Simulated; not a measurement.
# Bismuth, beta-Sn type under revPBE: from relaxation to bulk modulus, part 2 of 2

Aim: take bismuth in the beta-Sn type structure, relax it, solve it on a dense k-mesh, then scale the cell to 7 volumes from 88 to 112 % of the relaxed one and try a fit of the equation of state. Spin polarisation is left out. The k-meshes are 11×11×7 for the relaxation; 17×17×12 for the dense run; 12×12×8 for the volumes.

DFT, revPBE, plane waves (420 eV) with PAW, scalar-relativistic. The steps go on from the part before.

**3. Single point on a dense mesh**

Input file input.yaml:

```yaml
crystal:
  lattice:
    - [-3.1888065643, 3.2178027737, 1.7018045061]
    - [3.2178027737, -3.1888065643, 1.7018045061]
    - [3.1703643531, 3.1703643531, -1.6486978955]
  atoms:
    - { symbol: Bi, position: [6.69573e-05, 0.9999330427, 1.0] }
    - { symbol: Bi, position: [0.7499330427, 0.2500669573, 0.5] }
hamiltonian:
  xc: revpbe
  pseudopotentials:
    kind: paw
    paw:
      Bi: "pseudopotentials/Bi.paw"
basis:
  ecutwfc: 420
  fft_grid_basis: typed
kpoints:
  mp_grid: { grid: [17, 17, 12], shift: [0, 0, 0] }
magnetization:
  spin_polarized: false
scf:
  occupations: { method: fermi_dirac, width: 0.1 }
output:
  write_density: true
  write_potential: true
  elf: true
  volumetric_format: npy
```

Command:

```sh
$ dft run input.yaml --threads 2 --pin off --max-ram 5120MiB --backend cpu --events-out ev --progress --plain --runs-dir out
```

The program printed, cut to the lines that bear on the results:

```text
Warning: RAYON_NUM_THREADS=2 ignored (pool sized by the plan → 2); use --threads N
[...]
Pseudopotentials: kind: paw
Pseudopotential: Bi, paw, valence charge 15, recommended cutoff 420 eV (normal), <dir>
Functional definition: revPBE
[...]
Crystal: 2 atoms, lattice volume = 69.438 Å³
Basis set: ecut = 420 eV, 1343 PW (Γ)
Bands: 19, of which v1, the nominal top of the filled ones, is band 15 counted from 1 (14 counted from 0)
Symmetry: 4 space group operations
Space group: C2/c (ITA 15), of the structure as read, at distance tolerance 4.1e-5 Å
k-points: 927 of 3468
[...]
SCF iter   1: F=—  HF=-24815.198998 eV  |F-HF|=—  |Δ(HF+E_count)|=         —  Δρ=1.63e-3  dr2=1.96e-3  ethr=1.77e-3  ⟨swp⟩=5.9  Hψ=85318  notcnv=0
[...]
SCF iter   6: F=-24815.197685 eV  HF=-24815.197685 eV  |F-HF|=6.55e-9  |Δ(HF+E_count)|=   1.12e-7  Δρ=4.12e-6  dr2=1.24e-8  ethr=3.33e-10  ⟨swp⟩=4.3  Hψ=57267  notcnv=0
[...]
SCF converged after 6 iterations
Free energy (F): -24815.197685 eV
[...]
E sigma→0 (E₀):  -24815.179087 eV
Entropy (-TS):   -0.037196 eV (-18.598 meV/atom)
Fermi energy:    10.052168 eV
[...]
--- Band table (eV; the first three rows and the last of 927) ---
  k-point 0: bands = ["-12.9522", "-12.9128", "-12.8692", "-12.8604", "-12.7612", "-12.7607", "-12.7542", "-12.7538", "-12.7069", "-12.6220", "-2.8945", "0.9442", "7.1732", "7.2376", "12.9206", "13.4110", "13.4361", "14.1024", "14.1512"]
[...]
```

Run time: 25 s. Hardware: 2 threads of Arm Neoverse V2, shared host; peak memory 1.1 GiB.

Axes a, b and c in the maps are those of this run's conventional cell (a, b, c = 3.404, 9.060, 4.777 Å).

Density in a lattice plane of the grid's cell (edges 9.06 and 4.78 Å, at 0.000 of the third edge), which holds Bi.

Values in e/Å³, 6 rows by 12 columns:
```
1.75 0.51 0.15 0.11 0.08 0.10 0.12 0.08 0.05 0.06 0.11 0.49
0.11 0.15 0.51 1.70 0.49 0.11 0.06 0.05 0.08 0.12 0.10 0.08
0.04 0.14 2.24 8.00 2.27 0.13 0.04 0.04 0.10 0.16 0.10 0.05
0.11 0.15 0.51 1.70 0.49 0.11 0.06 0.05 0.08 0.12 0.10 0.08
1.75 0.51 0.15 0.11 0.08 0.10 0.12 0.08 0.05 0.06 0.11 0.49
8.20 2.18 0.14 0.04 0.05 0.10 0.16 0.10 0.04 0.04 0.14 2.19
```
Columns run along the first of these edges and rows up along the second, over one cell in 12 and 6 even steps from the bottom left corner. Atoms in the plane (fractional): Bi at (1.00, 0.00), Bi at (0.25, 0.50).

ELF in the same plane.

Ten even steps from ' ' (0.06) to '@' (0.49):
```
::++%%%%**--::....::==++**++--..      ::**%%%%++
%%%%%%%%######**++====++++==::......::--==##%%%%
######%%%%%%%%%%%%##==--::......::==++++====++**
::--**%%%%++::++%%%%**::      ..--++**++==::....
  ::**%%##..##  ##%%**::      ::==++**++==::    
::--**%%%%++::++%%%%**::      ..--++**++==::....
######%%%%%%%%%%%%##==--::......::==++++====++**
%%%%%%%%######**++====++++==::......::--==##%%%%
::++%%%%**--::....::==++**++--..      ::**%%%%++
@@  ##%%**::      ::==++**++==::      ::**%%##  
```
Columns run along the first of these edges and rows up along the second, over one cell in 24 and 10 even steps from the bottom left corner. Atoms in the plane (fractional): Bi at (1.00, 0.00), Bi at (0.25, 0.50).

Both are smooth fields of the valence electrons: close to the nuclei they are not physical.

**4. At 88 % of the relaxed volume**

Input file input.yaml:

```yaml
crystal:
  lattice:
    - [-3.0557822185, 3.0835688212, 1.6308119807]
    - [3.0835688212, -3.0557822185, 1.6308119807]
    - [3.0381093431, 3.0381093431, -1.5799207669]
  atoms:
    - { symbol: Bi, position: [6.69573e-05, 0.9999330427, 1.0] }
    - { symbol: Bi, position: [0.7499330427, 0.2500669573, 0.5] }
hamiltonian:
  xc: revpbe
  pseudopotentials:
    kind: paw
    paw:
      Bi: "pseudopotentials/Bi.paw"
basis:
  ecutwfc: 420
  fft_grid_basis: typed
kpoints:
  mp_grid: { grid: [12, 12, 8], shift: [0, 0, 0] }
magnetization:
  spin_polarized: false
scf:
  occupations: { method: fermi_dirac, width: 0.1 }
  lower_state_search: "off"
output:
  stress: true
```

Command:

```sh
$ dft run input.yaml --threads 2 --pin off --max-ram 5120MiB --backend cpu --events-out ev --progress --plain --runs-dir out
```

The program printed, cut to the lines that bear on the results:

```text
Warning: RAYON_NUM_THREADS=2 ignored (pool sized by the plan → 2); use --threads N
[...]
[... 3 set-up lines as earlier in the session ...]
[...]
Crystal: 2 atoms, lattice volume = 61.105 Å³
Basis set: ecut = 420 eV, 1207 PW (Γ)
Bands: 19, of which v1, the nominal top of the filled ones, is band 15 counted from 1 (14 counted from 0)
[... 1 set-up line as earlier in the session ...]
Space group: C2/c (ITA 15), of the structure as read, at distance tolerance 3.9e-5 Å
k-points: 320 of 1152
[...]
SCF iter   1: F=—  HF=-24815.011236 eV  |F-HF|=—  |Δ(HF+E_count)|=         —  Δρ=1.56e-3  dr2=1.40e-3  ethr=1.77e-3  ⟨swp⟩=5.8  Hψ=28533  notcnv=0
[...]
SCF iter   6: F=-24815.010104 eV  HF=-24815.010104 eV  |F-HF|=1.18e-9  |Δ(HF+E_count)|=   2.57e-8  Δρ=1.85e-6  dr2=1.97e-9  ethr=1.16e-10  ⟨swp⟩=3.0  Hψ=23781  notcnv=0
[...]
SCF converged after 6 iterations
Free energy (F): -24815.010104 eV
[...]
E sigma→0 (E₀):  -24814.992247 eV
Entropy (-TS):   -0.035715 eV (-17.857 meV/atom)
Fermi energy:    12.104390 eV
[...]
--- Stress (GPa, compression-positive) ---
        7.827383       0.186682      -0.139889
        0.186682       7.827383      -0.139889
       -0.139889      -0.139889       7.902253
  P = ⅓ Tr σ = 7.8523 GPa (78.523 kbar)
```

Run time: 6.6 s. Hardware: 2 threads of Arm Neoverse V2, shared host; peak memory 0.53 GiB.

**5. At 92 % of the relaxed volume**

input.yaml: that of step 4 with these lines changed.

```diff
@@ -2,5 +2,5 @@
   lattice:
-    - [-3.0557822185, 3.0835688212, 1.6308119807]
-    - [3.0835688212, -3.0557822185, 1.6308119807]
-    - [3.0381093431, 3.0381093431, -1.5799207669]
+    - [-3.1013976334, 3.1295990227, 1.6551560471]
+    - [3.1295990227, -3.1013976334, 1.6551560471]
+    - [3.0834609449, 3.0834609449, -1.603505151]
   atoms:
```

Command:

```sh
$ dft run input.yaml --threads 2 --pin off --max-ram 5120MiB --backend cpu --events-out ev --progress --plain --runs-dir out
```

The program printed, cut to the lines that bear on the results:

```text
Warning: RAYON_NUM_THREADS=2 ignored (pool sized by the plan → 2); use --threads N
[...]
[... 3 set-up lines as earlier in the session ...]
[...]
Crystal: 2 atoms, lattice volume = 63.883 Å³
Basis set: ecut = 420 eV, 1259 PW (Γ)
Bands: 19, of which v1, the nominal top of the filled ones, is band 15 counted from 1 (14 counted from 0)
[... 1 set-up line as earlier in the session ...]
Space group: C2/c (ITA 15), of the structure as read, at distance tolerance 4.0e-5 Å
k-points: 320 of 1152
[...]
SCF iter   1: F=—  HF=-24815.118620 eV  |F-HF|=—  |Δ(HF+E_count)|=         —  Δρ=1.56e-3  dr2=1.54e-3  ethr=1.77e-3  ⟨swp⟩=5.9  Hψ=28783  notcnv=0
[...]
SCF iter   6: F=-24815.117401 eV  HF=-24815.117401 eV  |F-HF|=2.44e-9  |Δ(HF+E_count)|=   4.14e-8  Δρ=2.39e-6  dr2=4.36e-9  ethr=2.36e-10  ⟨swp⟩=3.0  Hψ=24448  notcnv=0
[...]
SCF converged after 6 iterations
Free energy (F): -24815.117401 eV
[...]
E sigma→0 (E₀):  -24815.098702 eV
Entropy (-TS):   -0.037400 eV (-18.700 meV/atom)
Fermi energy:    11.362141 eV
[...]
--- Stress (GPa, compression-positive) ---
        4.635224       0.174515      -0.135869
        0.174515       4.635224      -0.135869
       -0.135869      -0.135869       4.677205
  P = ⅓ Tr σ = 4.6492 GPa (46.492 kbar)
```

It took 6.9 s on 2 threads of Arm Neoverse V2, shared host; peak memory 0.54 GiB.

**6. At 96 % of the relaxed volume**

input.yaml: that of step 5 with these lines changed.

```diff
@@ -2,5 +2,5 @@
   lattice:
-    - [-3.1013976334, 3.1295990227, 1.6551560471]
-    - [3.1295990227, -3.1013976334, 1.6551560471]
-    - [3.0834609449, 3.0834609449, -1.603505151]
+    - [-3.1457093006, 3.1743136213, 1.6788043285]
+    - [3.1743136213, -3.1457093006, 1.6788043285]
+    - [3.127516339, 3.127516339, -1.6264154627]
   atoms:
```

Command:

```sh
$ dft run input.yaml --threads 2 --pin off --max-ram 5120MiB --backend cpu --events-out ev --progress --plain --runs-dir out
```

The program printed, cut to the lines that bear on the results:

```text
Warning: RAYON_NUM_THREADS=2 ignored (pool sized by the plan → 2); use --threads N
[...]
[... 3 set-up lines as earlier in the session ...]
[...]
Crystal: 2 atoms, lattice volume = 66.660 Å³
Basis set: ecut = 420 eV, 1273 PW (Γ)
Bands: 19, of which v1, the nominal top of the filled ones, is band 15 counted from 1 (14 counted from 0)
[... 2 set-up lines as earlier in the session ...]
k-points: 320 of 1152
[...]
SCF iter   1: F=—  HF=-24815.176306 eV  |F-HF|=—  |Δ(HF+E_count)|=         —  Δρ=1.58e-3  dr2=1.70e-3  ethr=1.77e-3  ⟨swp⟩=5.9  Hψ=29394  notcnv=0
[...]
SCF iter   6: F=-24815.175104 eV  HF=-24815.175104 eV  |F-HF|=3.96e-9  |Δ(HF+E_count)|=   6.81e-8  Δρ=3.10e-6  dr2=7.66e-9  ethr=3.33e-10  ⟨swp⟩=5.0  Hψ=22393  notcnv=0
[...]
SCF converged after 6 iterations
Free energy (F): -24815.175104 eV
[...]
E sigma→0 (E₀):  -24815.155657 eV
Entropy (-TS):   -0.038893 eV (-19.446 meV/atom)
Fermi energy:    10.681556 eV
[...]
--- Stress (GPa, compression-positive) ---
        2.097060       0.161979      -0.128770
        0.161979       2.097060      -0.128770
       -0.128770      -0.128770       2.118074
  P = ⅓ Tr σ = 2.1041 GPa (21.041 kbar)
```

Wall time 6.7 s (2 threads of Arm Neoverse V2, shared host); peak memory 0.55 GiB.

**7. At 100 % of the relaxed volume**

input.yaml: that of step 6 with these lines changed.

```diff
@@ -2,5 +2,5 @@
   lattice:
-    - [-3.1457093006, 3.1743136213, 1.6788043285]
-    - [3.1743136213, -3.1457093006, 1.6788043285]
-    - [3.127516339, 3.127516339, -1.6264154627]
+    - [-3.1888065643, 3.2178027737, 1.7018045061]
+    - [3.2178027737, -3.1888065643, 1.7018045061]
+    - [3.1703643531, 3.1703643531, -1.6486978955]
   atoms:
```

Command:

```sh
$ dft run input.yaml --threads 2 --pin off --max-ram 5120MiB --backend cpu --events-out ev --progress --plain --runs-dir out
```

The program printed, cut to the lines that bear on the results:

```text
Warning: RAYON_NUM_THREADS=2 ignored (pool sized by the plan → 2); use --threads N
[...]
[... 3 set-up lines as earlier in the session ...]
[...]
Crystal: 2 atoms, lattice volume = 69.438 Å³
Basis set: ecut = 420 eV, 1343 PW (Γ)
Bands: 19, of which v1, the nominal top of the filled ones, is band 15 counted from 1 (14 counted from 0)
[... 2 set-up lines as earlier in the session ...]
k-points: 320 of 1152
[...]
SCF iter   1: F=—  HF=-24815.194619 eV  |F-HF|=—  |Δ(HF+E_count)|=         —  Δρ=1.61e-3  dr2=1.86e-3  ethr=1.77e-3  ⟨swp⟩=6.0  Hψ=29456  notcnv=0
[...]
SCF iter   6: F=-24815.193348 eV  HF=-24815.193348 eV  |F-HF|=5.87e-9  |Δ(HF+E_count)|=   1.01e-7  Δρ=3.81e-6  dr2=1.08e-8  ethr=3.33e-10  ⟨swp⟩=5.0  Hψ=23414  notcnv=0
[...]
SCF converged after 6 iterations
Free energy (F): -24815.193348 eV
[...]
E sigma→0 (E₀):  -24815.173219 eV
Entropy (-TS):   -0.040258 eV (-20.129 meV/atom)
Fermi energy:    10.055640 eV
[...]
--- Stress (GPa, compression-positive) ---
        0.073465       0.150165      -0.120150
        0.150165       0.073465      -0.120150
       -0.120150      -0.120150       0.080580
  P = ⅓ Tr σ = 0.0758 GPa (0.758 kbar)
```

Run time: 7.3 s. Hardware: 2 threads of Arm Neoverse V2, shared host; peak memory 0.56 GiB.

**8. At 104 % of the relaxed volume**

input.yaml: that of step 7 with these lines changed.

```diff
@@ -2,5 +2,5 @@
   lattice:
-    - [-3.1888065643, 3.2178027737, 1.7018045061]
-    - [3.2178027737, -3.1888065643, 1.7018045061]
-    - [3.1703643531, 3.1703643531, -1.6486978955]
+    - [-3.2307693576, 3.2601471398, 1.7241992389]
+    - [3.2601471398, -3.2307693576, 1.7241992389]
+    - [3.2120844579, 3.2120844579, -1.6703937769]
   atoms:
```

Command:

```sh
$ dft run input.yaml --threads 2 --pin off --max-ram 5120MiB --backend cpu --events-out ev --progress --plain --runs-dir out
```

The program printed, cut to the lines that bear on the results:

```text
Warning: RAYON_NUM_THREADS=2 ignored (pool sized by the plan → 2); use --threads N
[...]
[... 3 set-up lines as earlier in the session ...]
[...]
Crystal: 2 atoms, lattice volume = 72.215 Å³
Basis set: ecut = 420 eV, 1425 PW (Γ)
Bands: 19, of which v1, the nominal top of the filled ones, is band 15 counted from 1 (14 counted from 0)
[... 1 set-up line as earlier in the session ...]
Space group: C2/c (ITA 15), of the structure as read, at distance tolerance 4.2e-5 Å
k-points: 320 of 1152
[...]
SCF iter   1: F=—  HF=-24815.181314 eV  |F-HF|=—  |Δ(HF+E_count)|=         —  Δρ=1.61e-3  dr2=1.96e-3  ethr=1.77e-3  ⟨swp⟩=6.0  Hψ=29782  notcnv=0
[...]
SCF iter   6: F=-24815.180119 eV  HF=-24815.180119 eV  |F-HF|=8.38e-9  |Δ(HF+E_count)|=   1.41e-7  Δρ=4.11e-6  dr2=1.22e-8  ethr=3.33e-10  ⟨swp⟩=5.0  Hψ=23562  notcnv=0
[...]
SCF converged after 6 iterations
Free energy (F): -24815.180119 eV
[...]
E sigma→0 (E₀):  -24815.159327 eV
Entropy (-TS):   -0.041586 eV (-20.793 meV/atom)
Fermi energy:    9.478385 eV
[...]
--- Stress (GPa, compression-positive) ---
       -1.541045       0.139060      -0.110831
        0.139060      -1.541045      -0.110831
       -0.110831      -0.110831      -1.543560
  P = ⅓ Tr σ = -1.5419 GPa (-15.419 kbar)
```

Run time: 7.6 s. Hardware: 2 threads of Arm Neoverse V2, shared host; peak memory 0.58 GiB.

**9. At 108 % of the relaxed volume**

input.yaml: that of step 8 with these lines changed.

```diff
@@ -2,5 +2,5 @@
   lattice:
-    - [-3.2307693576, 3.2601471398, 1.7241992389]
-    - [3.2601471398, -3.2307693576, 1.7241992389]
-    - [3.2120844579, 3.2120844579, -1.6703937769]
+    - [-3.2716695141, 3.3014192065, 1.7460268629]
+    - [3.3014192065, -3.2716695141, 1.7460268629]
+    - [3.2527480716, 3.2527480716, -1.6915402468]
   atoms:
@@ -26 +26,5 @@
   stress: true
+  write_density: true
+  write_potential: true
+  elf: true
+  volumetric_format: npy
```

Command:

```sh
$ dft run input.yaml --threads 2 --pin off --max-ram 5120MiB --backend cpu --events-out ev --progress --plain --runs-dir out
```

The program printed, cut to the lines that bear on the results:

```text
Warning: RAYON_NUM_THREADS=2 ignored (pool sized by the plan → 2); use --threads N
[...]
[... 3 set-up lines as earlier in the session ...]
[...]
Crystal: 2 atoms, lattice volume = 74.993 Å³
Basis set: ecut = 420 eV, 1485 PW (Γ)
Bands: 19, of which v1, the nominal top of the filled ones, is band 15 counted from 1 (14 counted from 0)
[... 2 set-up lines as earlier in the session ...]
k-points: 320 of 1152
[...]
SCF iter   1: F=—  HF=-24815.142829 eV  |F-HF|=—  |Δ(HF+E_count)|=         —  Δρ=1.61e-3  dr2=2.05e-3  ethr=1.77e-3  ⟨swp⟩=6.1  Hψ=29952  notcnv=0
[...]
SCF iter   6: F=-24815.141797 eV  HF=-24815.141797 eV  |F-HF|=1.08e-8  |Δ(HF+E_count)|=   1.82e-7  Δρ=4.20e-6  dr2=1.34e-8  ethr=3.33e-10  ⟨swp⟩=11.3  Hψ=50696  notcnv=0
[...]
SCF converged after 6 iterations
Free energy (F): -24815.141797 eV
[...]
E sigma→0 (E₀):  -24815.120327 eV
Entropy (-TS):   -0.042939 eV (-21.469 meV/atom)
Fermi energy:    8.944537 eV
[...]
--- Stress (GPa, compression-positive) ---
       -2.828104       0.129015      -0.101375
        0.129015      -2.828104      -0.101375
       -0.101375      -0.101375      -2.836762
  P = ⅓ Tr σ = -2.8310 GPa (-28.310 kbar)
--- Band table (eV; the first three rows and the last of 320) ---
  k-point 0: bands = ["-13.9770", "-13.9498", "-13.9141", "-13.9054", "-13.8331", "-13.8325", "-13.8275", "-13.8269", "-13.7895", "-13.7200", "-3.5439", "-0.2455", "6.3328", "6.3919", "11.9823", "12.0494", "12.0741", "12.6279", "12.6739"]
[...]
```

It took 12 s on 2 threads of Arm Neoverse V2, shared host; peak memory 0.6 GiB.

**10. At 112 % of the relaxed volume**

input.yaml: that of step 9 with these lines changed.

```diff
@@ -2,5 +2,5 @@
   lattice:
-    - [-3.2716695141, 3.3014192065, 1.7460268629]
-    - [3.3014192065, -3.2716695141, 1.7460268629]
-    - [3.2527480716, 3.2527480716, -1.6915402468]
+    - [-3.3115718554, 3.3416843847, 1.7673219721]
+    - [3.3416843847, -3.3115718554, 1.7673219721]
+    - [3.2924196408, 3.2924196408, -1.7121708196]
   atoms:
```

Command:

```sh
$ dft run input.yaml --threads 2 --pin off --max-ram 5120MiB --backend cpu --events-out ev --progress --plain --runs-dir out
```

The program printed, cut to the lines that bear on the results:

```text
Warning: RAYON_NUM_THREADS=2 ignored (pool sized by the plan → 2); use --threads N
[...]
[... 3 set-up lines as earlier in the session ...]
[...]
Crystal: 2 atoms, lattice volume = 77.771 Å³
Basis set: ecut = 420 eV, 1529 PW (Γ)
Bands: 19, of which v1, the nominal top of the filled ones, is band 15 counted from 1 (14 counted from 0)
[... 1 set-up line as earlier in the session ...]
Space group: C2/c (ITA 15), of the structure as read, at distance tolerance 4.3e-5 Å
k-points: 320 of 1152
[...]
SCF iter   1: F=—  HF=-24815.084406 eV  |F-HF|=—  |Δ(HF+E_count)|=         —  Δρ=1.61e-3  dr2=2.16e-3  ethr=1.77e-3  ⟨swp⟩=6.1  Hψ=30122  notcnv=0
[...]
SCF iter   6: F=-24815.083499 eV  HF=-24815.083499 eV  |F-HF|=1.36e-8  |Δ(HF+E_count)|=   2.16e-7  Δρ=4.44e-6  dr2=1.60e-8  ethr=3.33e-10  ⟨swp⟩=11.6  Hψ=51778  notcnv=0
[...]
SCF converged after 6 iterations
Free energy (F): -24815.083499 eV
[...]
E sigma→0 (E₀):  -24815.061326 eV
Entropy (-TS):   -0.044347 eV (-22.173 meV/atom)
Fermi energy:    8.449465 eV
[...]
--- Stress (GPa, compression-positive) ---
       -3.851552       0.119955      -0.092210
        0.119955      -3.851552      -0.092210
       -0.092210      -0.092210      -3.863092
  P = ⅓ Tr σ = -3.8554 GPa (-38.554 kbar)
--- Band table (eV; the first three rows and the last of 320) ---
  k-point 0: bands = ["-14.4411", "-14.4195", "-14.3872", "-14.3779", "-14.3164", "-14.3158", "-14.3114", "-14.3108", "-14.2765", "-14.2134", "-3.8417", "-0.7782", "5.9568", "6.0135", "11.4369", "11.4608", "11.5649", "11.9677", "12.0120"]
[...]
```

Run time: 13 s. Hardware: 2 threads of Arm Neoverse V2, shared host; peak memory 0.61 GiB.

**11. Energy and pressure against volume**

All volumes keep the relaxed shape and fractional coordinates.

| V (Å³/atom) | E − E₀ (meV/atom) | P from the stress (GPa) | P from the fit (GPa) |
| --- | --- | --- | --- |
| 30.553 | 90.5 | 7.85 | 7.80 |
| 31.941 | 37.3 | 4.65 | 4.60 |
| 33.330 | 8.8 | 2.10 | 2.06 |
| 34.719 | 0.0 | 0.08 | 0.04 |
| 36.108 | 6.9 | -1.54 | -1.58 |
| 37.496 | 26.4 | -2.83 | -2.87 |
| 38.885 | 55.9 | -3.86 | -3.90 |

Fit (Birch-Murnaghan, third order): V₀ = 34.748 Å³/atom, B₀ = 45 GPa, B₀′ = 4.6, largest residual 0.01 meV/atom.

**12. Summary of results**

This closing draws on all 2 parts.

| quantity | value |
| --- | --- |
| space group (spins left aside) | C2/c (No. 15) |
| conventional cell | a = 3.404 Å, b = 9.060 Å, c = 4.777 Å, β = 109.50° |
| volume | 34.719 Å³/atom |
| shortest distance | 3.293 Å |
| gap on the mesh | none (levels filled in part) |
| relative to A7 rhombohedral | +56 meV/atom |
| V₀, B₀, B₀′ | 34.748 Å³/atom, 45 GPa, 4.6 |

**Reading.** From the guessed start the volume grew by 3.8 % in 8 steps. What began as beta-Sn type has relaxed into C2/c. What follows belongs to that structure, not to the type named at the start. The mesh has less symmetry than the lattice, which may have let the distortion in. It lies 56 meV/atom above the element's reference form at the same level (A7 rhombohedral, from a run of its own). Levels at the Fermi energy are filled in part, as in a metal. The fitted modulus is 45 GPa; letting shape and positions relax at each volume could only lower it.
